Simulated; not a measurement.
# Zr12H6C2O25: the cost of one run

Method: DFT PBE, scalar-relativistic, plane waves, PAW.

### Step 1. Starting point

Symmetry: P1, No. 1, triclinic system. Conventional cell: a = 6.817 Å, b = 7.376 Å, c = 23.593 Å, α = 90.00°, β = 90.00°, γ = 116.25°. O (site symmetry 1) is surrounded by 2 Zr at 2.08 to 2.17 Å. O (site symmetry 1) has 3 Zr at 2.17 to 2.27 Å as nearest neighbours. O (site symmetry 1) has 3 Zr at 2.17 to 2.30 Å as nearest neighbours. Zr (site symmetry 1) has 6 O at 2.06 to 2.30 Å as nearest neighbours. O (site symmetry 1) has 3 Zr at 2.06 to 2.17 Å as nearest neighbours. Zr (site symmetry 1) has 6 O at 2.06 to 2.27 Å as nearest neighbours. Zr (site symmetry 1) has 6 O at 2.08 to 2.30 Å as nearest neighbours. Only part of the 45 independent sites is listed.

As a file:

```cif
data_structure
_symmetry_space_group_name_H-M 'P 1'
_symmetry_Int_Tables_number 1
_cell_length_a 6.8171
_cell_length_b 7.3762
_cell_length_c 23.5934
_cell_angle_alpha 90.000
_cell_angle_beta 90.000
_cell_angle_gamma 63.751
_cell_volume 1064.03
loop_
_atom_site_label
_atom_site_type_symbol
_atom_site_fract_x
_atom_site_fract_y
_atom_site_fract_z
_atom_site_occupancy
O1 O 0.83369 0.90112 0.02584 1
O2 O 0.19549 0.01573 0.04222 1
O3 O 0.75925 0.53400 0.04887 1
Zr1 Zr 0.55750 0.87519 0.06367 1
O4 O 0.43802 0.18311 0.07290 1
Zr2 Zr 0.08382 0.32018 0.07554 1
Zr3 Zr 0.51709 0.42409 0.08148 1
O5 O 0.16289 0.56117 0.08413 1
Zr4 Zr 0.04341 0.86909 0.09336 1
O6 O 0.84166 0.21028 0.10815 1
O7 O 0.40542 0.72855 0.11481 1
O8 O 0.76722 0.84316 0.13119 1
O9 O 0.13414 0.27326 0.16137 1
O10 O 0.49594 0.38787 0.17775 1
O11 O 0.05971 0.90614 0.18441 1
Zr5 Zr 0.85796 0.24733 0.19921 1
O12 O 0.73847 0.55525 0.20844 1
Zr6 Zr 0.38428 0.69232 0.21108 1
Zr7 Zr 0.81754 0.79623 0.21702 1
O13 O 0.46335 0.93331 0.21966 1
Zr8 Zr 0.34386 0.24123 0.22889 1
O14 O 0.14211 0.58242 0.24369 1
O15 O 0.70588 0.10069 0.25035 1
O16 O 0.06767 0.21529 0.26673 1
O17 O 0.43460 0.64540 0.29691 1
O18 O 0.79639 0.76001 0.31329 1
O19 O 0.36016 0.27828 0.31995 1
Zr9 Zr 0.15841 0.61947 0.33475 1
O20 O 0.03893 0.92739 0.34397 1
Zr10 Zr 0.68473 0.06446 0.34662 1
Zr11 Zr 0.11800 0.16837 0.35256 1
O21 O 0.76380 0.30545 0.35520 1
Zr12 Zr 0.64431 0.61337 0.36443 1
O22 O 0.44256 0.95456 0.37923 1
O23 O 0.00633 0.47283 0.38589 1
O24 O 0.36813 0.58744 0.40227 1
C1 C 0.34353 0.56229 0.46239 1
C2 C 0.21610 0.76857 0.48953 1
H1 H 0.24880 0.47501 0.46677 1
H2 H 0.50860 0.49090 0.48090 1
H3 H 0.27718 0.87281 0.47364 1
H4 H 0.04324 0.82591 0.47903 1
H5 H 0.23639 0.75514 0.53540 1
O25 O 0.70137 0.59725 0.44787 1
H6 H 0.75243 0.55188 0.48604 1
```

### Step 2. Relaxing the atoms: Zr12H6C2O25 slab, no spin

The input, input.yaml:

```yaml
crystal:
  lattice:
    - [6.817093, 0.0, 0.0]
    - [3.262227, 6.615556, 0.0]
    - [0.0, 0.0, 23.593389]
  atoms:
    - { symbol: O, position: [0.833689, 0.901123, 0.025836] }
    - { symbol: O, position: [0.195486, 0.015729, 0.042215] }
    - { symbol: O, position: [0.759252, 0.534003, 0.048871] }
    - { symbol: Zr, position: [0.557501, 0.875187, 0.06367] }
    - { symbol: O, position: [0.438017, 0.183109, 0.072899] }
    - { symbol: Zr, position: [0.083822, 0.320184, 0.075543] }
    - { symbol: Zr, position: [0.517086, 0.424095, 0.081482] }
    - { symbol: O, position: [0.162891, 0.56117, 0.084127] }
    - { symbol: Zr, position: [0.043407, 0.869092, 0.093356] }
    - { symbol: O, position: [0.841656, 0.210276, 0.108154] }
    - { symbol: O, position: [0.405422, 0.72855, 0.11481] }
    - { symbol: O, position: [0.767219, 0.843156, 0.13119] }
    - { symbol: O, position: [0.134143, 0.273263, 0.161373] }
    - { symbol: O, position: [0.49594, 0.387868, 0.177753] }
    - { symbol: O, position: [0.059706, 0.906143, 0.184409] }
    - { symbol: Zr, position: [0.857955, 0.247326, 0.199207] }
    - { symbol: O, position: [0.738471, 0.555248, 0.208437] }
    - { symbol: Zr, position: [0.384276, 0.692324, 0.211081] }
    - { symbol: Zr, position: [0.81754, 0.796234, 0.21702] }
    - { symbol: O, position: [0.463345, 0.93331, 0.219664] }
    - { symbol: Zr, position: [0.343861, 0.241232, 0.228894] }
    - { symbol: O, position: [0.14211, 0.582415, 0.243692] }
    - { symbol: O, position: [0.705876, 0.10069, 0.250348] }
    - { symbol: O, position: [0.067673, 0.215295, 0.266728] }
    - { symbol: O, position: [0.434597, 0.645402, 0.296911] }
    - { symbol: O, position: [0.796394, 0.760008, 0.313291] }
    - { symbol: O, position: [0.36016, 0.278282, 0.319947] }
    - { symbol: Zr, position: [0.158409, 0.619466, 0.334745] }
    - { symbol: O, position: [0.038925, 0.927388, 0.343974] }
    - { symbol: Zr, position: [0.68473, 0.064463, 0.346619] }
    - { symbol: Zr, position: [0.117995, 0.168374, 0.352558] }
    - { symbol: O, position: [0.763799, 0.305449, 0.355202] }
    - { symbol: Zr, position: [0.644315, 0.613371, 0.364432] }
    - { symbol: O, position: [0.442564, 0.954555, 0.37923] }
    - { symbol: O, position: [0.00633, 0.472829, 0.385886] }
    - { symbol: O, position: [0.368127, 0.587435, 0.402266] }
    - { symbol: C, position: [0.343528, 0.562294, 0.462393] }
    - { symbol: C, position: [0.216105, 0.768573, 0.489527] }
    - { symbol: H, position: [0.248797, 0.475009, 0.466772] }
    - { symbol: H, position: [0.5086, 0.490903, 0.480895] }
    - { symbol: H, position: [0.277179, 0.872808, 0.473641] }
    - { symbol: H, position: [0.043241, 0.825906, 0.479027] }
    - { symbol: H, position: [0.236391, 0.755138, 0.535398] }
    - { symbol: O, position: [0.70137, 0.597251, 0.447871] }
    - { symbol: H, position: [0.752433, 0.551881, 0.486036] }
scf:
  occupations: { method: fixed }
output:
  forces: true
  write_density: true
  write_potential: true
  elf: true
  volumetric_format: npy
hamiltonian:
  xc: pbe
kpoints:
  mp_grid: { grid: [2, 2, 1] }
relax:
  f_tol: 0.02
  max_steps: 100
  constraints: [{ sites: [0, 1, 2, 3, 4, 5, 6, 7, 8, 9, 10, 11] }]
```

On the command line:

```console
> dft run input.yaml --threads 8 --pin off --max-ram 10240MiB --backend cpu --events-out ev --progress --plain --runs-dir out
```

What time and memory should one allow on 8 threads of Intel Xeon 6975P-C (Granite Rapids), shared host?

About 85 s, with a peak of 4.2 GiB.
